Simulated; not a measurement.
# Mg5CdSe6: one candidate of a structure search

The task: take a trial cell of Mg5CdSe6 to zero force and stress.

Computed with an electronic-structure code (DFT PBE, scalar-relativistic, plane waves, PAW, unless a step's input says otherwise).

### 1 The structure to begin with

It takes space group P-3m1 (No. 164, trigonal). The conventional cell has a = 4.034 Å, b = 4.034 Å, c = 19.763 Å, α = 90.00°, β = 90.00°, γ = 120.00°. Mg (site symmetry 3m) has 6 Se at 2.85 Å as nearest neighbours. Mg (site symmetry -3m) is surrounded by 6 Se at 2.85 Å. Cd (site symmetry -3m) has 6 Se at 2.85 Å as nearest neighbours. Se (site symmetry 3m) is surrounded by 6 Mg at 2.85 Å. Se (site symmetry 3m) is surrounded by 3 Cd at 2.85 Å and 3 Mg at 2.85 Å.

Structure file:

```xyz
12
Lattice="4.0341 0.0000 0.0000 -2.0170 3.4936 0.0000 0.0000 0.0000 19.7628" Properties=species:S:1:pos:R:3 pbc="T T T"
Mg    0.0000    2.3291   16.4690
Mg    2.0170    1.1645   13.1752
Mg    0.0000    0.0000    9.8814
Mg    0.0000    2.3291    6.5876
Mg    2.0170    1.1645    3.2938
Cd    0.0000    0.0000    0.0000
Se    0.0000    0.0000   14.8221
Se    0.0000    2.3291   11.5283
Se    2.0170    1.1645    8.2345
Se    0.0000    0.0000    4.9407
Se    0.0000    2.3291    1.6469
Se    2.0170    1.1645   18.1159
```

The start is an ordering of an alloy on its end members' structure types: elements ordered on the sites of the MgSe type, Cd/Mg on Mg (P-3m1, No. 164).

### 2 A first look at the guess

input.yaml reads:

```yaml
crystal:
  lattice:
    - [4.03407073, 0.0, 0.0]
    - [-2.01703536, 3.49360773, 0.0]
    - [0.0, 0.0, 19.76282974]
  atoms:
    - { symbol: Mg, position: [0.33333333, 0.66666667, 0.83333333] }
    - { symbol: Mg, position: [0.66666667, 0.33333333, 0.66666667] }
    - { symbol: Mg, position: [0.0, 0.0, 0.5] }
    - { symbol: Mg, position: [0.33333333, 0.66666667, 0.33333333] }
    - { symbol: Mg, position: [0.66666667, 0.33333333, 0.16666667] }
    - { symbol: Cd, position: [0.0, 0.0, 0.0] }
    - { symbol: Se, position: [0.0, 0.0, 0.75] }
    - { symbol: Se, position: [0.33333333, 0.66666667, 0.58333333] }
    - { symbol: Se, position: [0.66666667, 0.33333333, 0.41666667] }
    - { symbol: Se, position: [0.0, 0.0, 0.25] }
    - { symbol: Se, position: [0.33333333, 0.66666667, 0.08333333] }
    - { symbol: Se, position: [0.66666667, 0.33333333, 0.91666667] }
basis:
  ecutwfc: 420
kpoints:
  mp_grid: { grid: [6, 6, 1] }
hamiltonian:
  xc: pbe
scf:
  occupations: { method: gaussian, width: 0.1 }
  lower_state_search: "off"
output:
  forces: true
  stress: true
  eigenvalues: true
```

Run with:

```bash
dft run input.yaml --threads 1 --pin off --max-ram 2560MiB --backend cpu --events-out ev --progress --plain --runs-dir out
```

The program printed (excerpt; [...] marks lines left out):

```text
[...]
SCF converged after 7 iterations
Free energy (F): -50700.851745 eV
[...]
E sigma→0 (E₀):  -50700.851745 eV
Fermi energy:    7.403861 eV
[...]
--- Forces (eV/Å), atoms counted from 1 ---
  atom   1  Mg    -0.00000000     0.00000000    -0.04923974
  atom   2  Mg     0.00000000    -0.00000000     0.00337833
  atom   3  Mg     0.00000000     0.00000000     0.00000000
  atom   4  Mg    -0.00000000     0.00000000    -0.00337833
  atom   5  Mg     0.00000000    -0.00000000     0.04923974
  atom   6  Cd    -0.00000000     0.00000000     0.00000000
  atom   7  Se    -0.00000000     0.00000000    -0.00626499
  atom   8  Se    -0.00000000    -0.00000000    -0.00075347
[...]
--- Stress (GPa, compression-positive) ---
       -4.033354      -0.000000      -0.000000
       -0.000000      -4.033354       0.000000
       -0.000000       0.000000      -4.124976
  P = ⅓ Tr σ = -4.0639 GPa (-40.639 kbar)
--- Band table (eV; the first three rows and the last of 7) ---
[...]
```

It took 17 s on 1 thread of Intel Xeon at 2.50GHz (Skylake/Cascade Lake), shared host; peak memory 0.59 GiB.

From the probe: pressure -4.1 GPa, largest force 0.44 eV/Å, gap on this mesh 1.08 eV. A guess like this is first relaxed loosely on the coarse mesh.

[end of part 1 of 4]
